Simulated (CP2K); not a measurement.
# CH3ClF2Si (SMILES C[Si](F)(F)Cl): PM3

What is the vertical ionisation energy of CH3ClF2Si at PM3? 

Program for the calculation: CP2K 2026.2.

2 further runs of the same task are left out: 2 that didn't finish.

### Step 1. The molecule

CH3ClF2Si has 8 atoms, charge 0, and is taken as a singlet. SMILES: `C[Si](F)(F)Cl`. Geometry: relaxed at PBE0-D4/def2-TZVP.

Bond lengths: C1–Si2 1.832 Å, Si2–F3 1.582 Å, Si2–F4 1.582 Å, Si2–Cl5 2.029 Å, C1–H6 1.092 Å, C1–H7 1.092 Å, C1–H8 1.091 Å. Some angles: C1–Si2–F3 111.0°, C1–Si2–F4 111.0°, C1–Si2–Cl5 112.6°, F3–Si2–F4 106.6°, F3–Si2–Cl5 107.7°, F4–Si2–Cl5 107.8°, Si2–C1–H6 110.1°, Si2–C1–H7 110.4°, Si2–C1–H8 110.4°, H6–C1–H7 108.6°.

### Step 2. A single-point energy at PM3

The input, qs.inp:

```
&GLOBAL
 PROJECT_NAME qs
 RUN_TYPE ENERGY
 PRINT_LEVEL MEDIUM
&END GLOBAL
&FORCE_EVAL
 METHOD Quickstep
 &DFT
  CHARGE 0
  MULTIPLICITY 1
  &QS
   METHOD PM3
   EPS_DEFAULT 1.0E-10
   &SE
    &COULOMB
     CUTOFF [angstrom] 50
     RC_RANGE [angstrom] 0
    &END COULOMB
    &EXCHANGE
     CUTOFF [angstrom] 50
     RC_RANGE [angstrom] 0
    &END EXCHANGE
   &END SE
  &END QS
  &POISSON
   PERIODIC NONE
   POISSON_SOLVER ANALYTIC
  &END POISSON
  &SCF
   SCF_GUESS ATOMIC
   EPS_SCF 1.0E-07
   MAX_SCF 50
   &OT ON
    MINIMIZER DIIS
    PRECONDITIONER FULL_ALL
   &END OT
   &OUTER_SCF
    EPS_SCF 1.0E-07
    MAX_SCF 10
   &END OUTER_SCF
  &END SCF
  &PRINT
   &MOMENTS
    PERIODIC F
    REFERENCE COM
    MAX_MOMENT 1
   &END MOMENTS
   &MO_CUBES
    NLUMO 1
    NHOMO -1
    WRITE_CUBE F
   &END MO_CUBES
   &HIRSHFELD OFF
   &END HIRSHFELD
  &END PRINT
 &END DFT
 &SUBSYS
  &CELL
   ABC [angstrom] 13.7 13.5 13.4
   PERIODIC NONE
  &END CELL
  &COORD
   C     -0.808500    -0.299000     0.512200
   Si     0.690600     0.151400    -0.439200
   F      1.987000    -0.472300     0.219100
   F      0.616200    -0.415600    -1.914200
   Cl     0.963100     2.158500    -0.560900
   H     -0.917100    -1.385400     0.549800
   H     -0.740200     0.080400     1.533400
   H     -1.698800     0.124800     0.044100
  &END COORD
  &TOPOLOGY
   &CENTER_COORDINATES
   &END CENTER_COORDINATES
  &END TOPOLOGY
 &END SUBSYS
&END FORCE_EVAL
```

On the command line:

```console
$ OMP_NUM_THREADS=1 cp2k.psmp -i qs.inp > qs.out 2>&1
```

What it wrote:

```text
CP2K| version string:                                       CP2K version 2026.2
 CP2K| Input file name                                                    qs.inp

 GLOBAL| Basis set file name                                           BASIS_SET
 GLOBAL| Potential file name                                           POTENTIAL
 GLOBAL| Coordinate file name                                      __STD_INPUT__
 GLOBAL| Method name                                                        CP2K
 GLOBAL| Project name                                                         qs
 GLOBAL| Run type                                                         ENERGY
 GLOBAL| FFT library                                                       FFTW3
 GLOBAL| Diagonalization library                                       ScaLAPACK
 GLOBAL| Global print level                                               MEDIUM
 GLOBAL| Total number of message passing processes                             1
 GLOBAL| Number of threads for this process                                    1
 GLOBAL| CPU model name                                                  UNKNOWN

 CELL| Volume [angstrom^3]:                                          2478.330000
 CELL| Vector a [angstrom]:      13.700     0.000     0.000   |a| =    13.700000
 CELL| Vector b [angstrom]:       0.000    13.500     0.000   |b| =    13.500000
 CELL| Vector c [angstrom]:       0.000     0.000    13.400   |c| =    13.400000
 CELL| Angle (b,c), alpha [degree]:                                    90.000000
 CELL| Angle (a,c), beta  [degree]:                                    90.000000
 CELL| Angle (a,b), gamma [degree]:                                    90.000000
 CELL| Numerically orthorhombic:                                             YES
 CELL| Periodicity                                                          NONE

 GENERATE|  Preliminary Number of Bonds generated:                             0
 GENERATE|  Achieved consistency in connectivity generation.

                                   2008 - 2015

 SEMIEMPIRICAL|                             Coulomb Integral cutoff/taper values
 SEMIEMPIRICAL| Cutoff [a.u.]                                             94.486
 SEMIEMPIRICAL| Taper  [a.u.]                                             94.486
 SEMIEMPIRICAL| Range  [a.u.]                                              0.000

 SEMIEMPIRICAL|                            Exchange Integral cutoff/taper values
 SEMIEMPIRICAL| Cutoff [a.u.]                                             94.486
 SEMIEMPIRICAL| Taper  [a.u.]                                             94.486
 SEMIEMPIRICAL| Range  [a.u.]                                              0.000

 ATOMIC KIND INFORMATION

  1. Atomic kind: C                                     Number of atoms:       1

     Orbital Basis Set                                             Carbon_STO-6G

       Number of orbital shell sets:                                           2
       Number of orbital shells:                                               2
       Number of primitive Cartesian functions:                               12
       Number of Cartesian basis functions:                                    4
       Number of spherical basis functions:                                    4
       Norm type:                                                              2

     AE Potential information for                                         Carbon
       Gaussian exponent of the core charge distribution:               3.373250
       Electronic configuration (s p d ...):                       2   2   0   0

  2. Atomic kind: Si                                    Number of atoms:       1

     Orbital Basis Set                                            Silicon_STO-6G

       Number of orbital shell sets:                                           2
       Number of orbital shells:                                               2
       Number of primitive Cartesian functions:                               12
       Number of Cartesian basis functions:                                    4
       Number of spherical basis functions:                                    4
       Norm type:                                                              2

     AE Potential information for                                        Silicon
       Gaussian exponent of the core charge distribution:               1.623245
       Electronic configuration (s p d ...):                       2   2   0   0

  3. Atomic kind: F                                     Number of atoms:       2

     Orbital Basis Set                                           Fluorine_STO-6G

       Number of orbital shell sets:                                           2
       Number of orbital shells:                                               2
       Number of primitive Cartesian functions:                               12
       Number of Cartesian basis functions:                                    4
       Number of spherical basis functions:                                    4
       Norm type:                                                              2

     AE Potential information for                                       Fluorine
       Gaussian exponent of the core charge distribution:               3.858025
       Electronic configuration (s p d ...):                       2   5   0   0

  4. Atomic kind: Cl                                    Number of atoms:       1

     Orbital Basis Set                                           Chlorine_STO-6G

       Number of orbital shell sets:                                           2
       Number of orbital shells:                                               2
       Number of primitive Cartesian functions:                               12
       Number of Cartesian basis functions:                                    4
       Number of spherical basis functions:                                    4
       Norm type:                                                              2

     AE Potential information for                                       Chlorine
       Gaussian exponent of the core charge distribution:               2.040608
       Electronic configuration (s p d ...):                       2   5   0   0

  5. Atomic kind: H                                     Number of atoms:       3

     Orbital Basis Set                                           Hydrogen_STO-6G

       Number of orbital shell sets:                                           1
       Number of orbital shells:                                               1
       Number of primitive Cartesian functions:                                6
       Number of Cartesian basis functions:                                    1
       Number of spherical basis functions:                                    1
       Norm type:                                                              2

     AE Potential information for                                       Hydrogen
       Gaussian exponent of the core charge distribution:              12.500000
       Electronic configuration (s p d ...):                       1   0   0   0

 MOLECULE KIND INFORMATION

 All atoms are their own molecule, skipping detailed information

 TOTAL NUMBERS AND MAXIMUM NUMBERS

  Total number of            - Atomic kinds:                                   5
                             - Atoms:                                          8
                             - Shell sets:                                    13
                             - Shells:                                        13
                             - Primitive Cartesian functions:                 78
                             - Cartesian basis functions:                     23
                             - Spherical basis functions:                     23

  Maximum angular momentum of the orbital basis functions:                     1

 MODULE QUICKSTEP: ATOMIC COORDINATES IN ANGSTROM

   Atom Kind Element         X             Y             Z       Z(eff)     Mass
      1    1 C     6      5.897400      6.064450      7.402600   4.0000  12.0107
      2    2 Si   14      7.396500      6.514850      6.451200   4.0000  28.0855
      3    3 F     9      8.692900      5.891150      7.109500   7.0000  18.9984
[... 4 lines of this table left out ...]
      8    5 H     1      5.007100      6.488250      6.934500   1.0000   1.0079

 SCF PARAMETERS         Density guess:                                    ATOMIC
                        --------------------------------------------------------
                        max_scf:                                              50
                        max_scf_history:                                       0
                        max_diis:                                              4
                        --------------------------------------------------------
                        eps_scf:                                        1.00E-07
                        eps_scf_history:                                0.00E+00
                        eps_diis:                                       0.00E+00
                        eps_eigval:                                     1.00E-05
                        --------------------------------------------------------
                        level_shift [a.u.]:                             0.000000
                        --------------------------------------------------------
                        Outer loop SCF in use
                        No variables optimised in outer loop
                        eps_scf                                         1.00E-07
                        max_scf                                               10
                        No outer loop optimization
                        step_size                                       5.00E-01

 PW_GRID| Information for grid number                                          1
 PW_GRID| Cutoff [a.u.]                                                      1.0
 PW_GRID| spherical cutoff:                                                   NO
 PW_GRID|   Bounds   1             -6       5                Points:          12
 PW_GRID|   Bounds   2             -6       5                Points:          12
 PW_GRID|   Bounds   3             -6       5                Points:          12
 PW_GRID| Volume element (a.u.^3)   9.679         Volume (a.u.^3)     16724.6000
 PW_GRID| Grid span                                                    FULLSPACE

 POISSON| Solver                                                        ANALYTIC
 POISSON| Periodicity                                                       NONE

 Extrapolation method: initial_guess

 Number of electrons:                                                         32
 Number of occupied orbitals:                                                 16
 Number of molecular orbitals:                                                16

 Number of orbital functions:                                                 23
 Number of independent orbital functions:                                     23

 SCF WAVEFUNCTION OPTIMIZATION

  ----------------------------------- OT ---------------------------------------
  Minimizer      : DIIS                : direct inversion
                                         in the iterative subspace
                                         using   7 DIIS vectors
                                         safer DIIS on
  Preconditioner : FULL_ALL            : diagonalization, state selective
  Precond_solver : DEFAULT
  stepsize       :    0.15000000                  energy_gap     :    0.08000000
  eps_taylor     :   0.10000E-15                  max_taylor     :             4
  ----------------------------------- OT ---------------------------------------

  Step     Update method      Time    Convergence         Total energy    Change
  ------------------------------------------------------------------------------
     1 OT DIIS     0.15E+00    0.0     0.29055879       -48.9266152533 -4.89E+01
     2 OT DIIS     0.15E+00    0.0     0.26189181       -50.1822523637 -1.26E+00
     3 OT DIIS     0.15E+00    0.0     0.15380353       -52.0896701028 -1.91E+00
[... 46 lines of this table left out ...]
    50 OT DIIS     0.15E+00    0.0     0.00008781       -52.9488723314 -9.24E-07

  Leaving inner SCF loop after reaching    50 steps.

  Core-core repulsion energy [eV]:                           2078.52790516764617
  Core Hamiltonian energy [eV]:                             -2398.92316985710340
  Two-electron integral energy [eV]:                        -2240.83365018157110
  Electronic energy [eV]:                                   -3519.33999494788895

  Total energy [eV]:                                        -1440.81208978024256

  Atomic reference energy [eV]:                              1430.25159622332512
  Heat of formation [kcal/mol]:                              -243.53078609265742

  outer SCF iter =    1 RMS gradient =   0.88E-04 energy =        -52.9488723314

  ----------------------------------- OT ---------------------------------------
  Minimizer      : DIIS                : direct inversion
                                         in the iterative subspace
                                         using   7 DIIS vectors
                                         safer DIIS on
  Preconditioner : FULL_ALL            : diagonalization, state selective
  Precond_solver : DEFAULT
  stepsize       :    0.15000000                  energy_gap     :    0.08000000
  eps_taylor     :   0.10000E-15                  max_taylor     :             4
  ----------------------------------- OT ---------------------------------------

  Step     Update method      Time    Convergence         Total energy    Change
  ------------------------------------------------------------------------------
     1 OT DIIS     0.15E+00    0.0     0.00016926       -52.9488743670 -2.04E-06
     2 OT DIIS     0.15E+00    0.0     0.00010415       -52.9488756407 -1.27E-06
     3 OT DIIS     0.15E+00    0.0     0.00002022       -52.9488764414 -8.01E-07
[... 4 lines of this table left out ...]
     8 OT DIIS     0.15E+00    0.0     0.00000005       -52.9488764787 -1.29E-12

  *** SCF run converged in     8 steps ***

  Core-core repulsion energy [eV]:                           2078.52790516764617
  Core Hamiltonian energy [eV]:                             -2398.92077573486222
  Two-electron integral energy [eV]:                        -2240.83866413566966
  Electronic energy [eV]:                                   -3519.34010780269728

  Total energy [eV]:                                        -1440.81220263505088

  Atomic reference energy [eV]:                              1430.25159622332512
  Heat of formation [kcal/mol]:                              -243.53338858656483

  outer SCF iter =    2 RMS gradient =   0.54E-07 energy =        -52.9488764787
  outer SCF loop converged in   2 iterations or   58 steps

 POPULATION ANALYSIS

  # Atom   Element   Kind        Atomic population                    Net charge
       1      C         1                 4.365483                     -0.365483
       2      Si        2                 2.933852                      1.066148
       3      F         3                 7.286100                     -0.286100
[... 4 lines of this table left out ...]
       8      H         5                 0.927126                      0.072874
 # Total charge                          32.000000                     -0.000000

 SE_DIPOLE| Dipole type                                             non-periodic
 SE_DIPOLE| Moment [a.u.]           0.65570312       0.67246721      -0.40320210
 SE_DIPOLE| Moment [Debye]          1.66663092       1.70924100      -1.02483742
 SE_DIPOLE| Derivative [a.u.]       0.00000000       0.00000000       0.00000000

 *** WARNING in qs_scf_post_se.F:140 :: Printing of MO cube files not ***
 *** implemented for Semi-Empirical method.                           ***

 ENERGY| Total FORCE_EVAL ( QS ) energy [hartree]            -52.948876478691190

 MEMORY| Estimated peak process memory [MiB]                                 139

 -------------------------------------------------------------------------------
 ----                             MULTIGRID INFO                            ----
 -------------------------------------------------------------------------------
 total grid count     :          2970              cutoff [a.u.]            1.00

 -------------------------------------------------------------------------------
 -                                                                             -
 -                                T I M I N G                                  -
 -                                                                             -
 -------------------------------------------------------------------------------
 SUBROUTINE                       CALLS  ASD         SELF TIME        TOTAL TIME
                                MAXIMUM       AVERAGE  MAXIMUM  AVERAGE  MAXIMUM
 CP2K                                 1  1.0    0.002    0.002    0.334    0.334
 qs_energies                          1  2.0    0.000    0.000    0.328    0.328
 scf_env_do_scf                       1  3.0    0.000    0.000    0.326    0.326
 scf_env_do_scf_inner_loop           58  4.0    0.003    0.003    0.319    0.319
 qs_scf_new_mos                      58  5.0    0.000    0.000    0.289    0.289
 qs_scf_loop_do_ot                   58  6.0    0.000    0.000    0.289    0.289
 ot_scf_mini                         58  7.0    0.000    0.000    0.276    0.276
 dbcsr_multiply_generic            1227 10.3    0.016    0.016    0.250    0.250
 ot_mini                             58  8.0    0.000    0.000    0.191    0.191
 qs_ot_get_derivative                58  9.0    0.000    0.000    0.148    0.148
 make_m2s                          2454 11.3    0.008    0.008    0.108    0.108
 qs_ot_get_derivative_diag           49 10.0    0.000    0.000    0.103    0.103
 multiply_cannon                   1227 11.3    0.040    0.040    0.067    0.067
 qs_ot_get_p                         60  7.9    0.000    0.000    0.061    0.061
 make_images                       2454 12.3    0.021    0.021    0.058    0.058
 -------------------------------------------------------------------------------

 -------------------------------------------------------------------------------
```

Wall time 0.52 s (1 thread of Arm Neoverse V2, shared host).

[end of part 1 of 2]
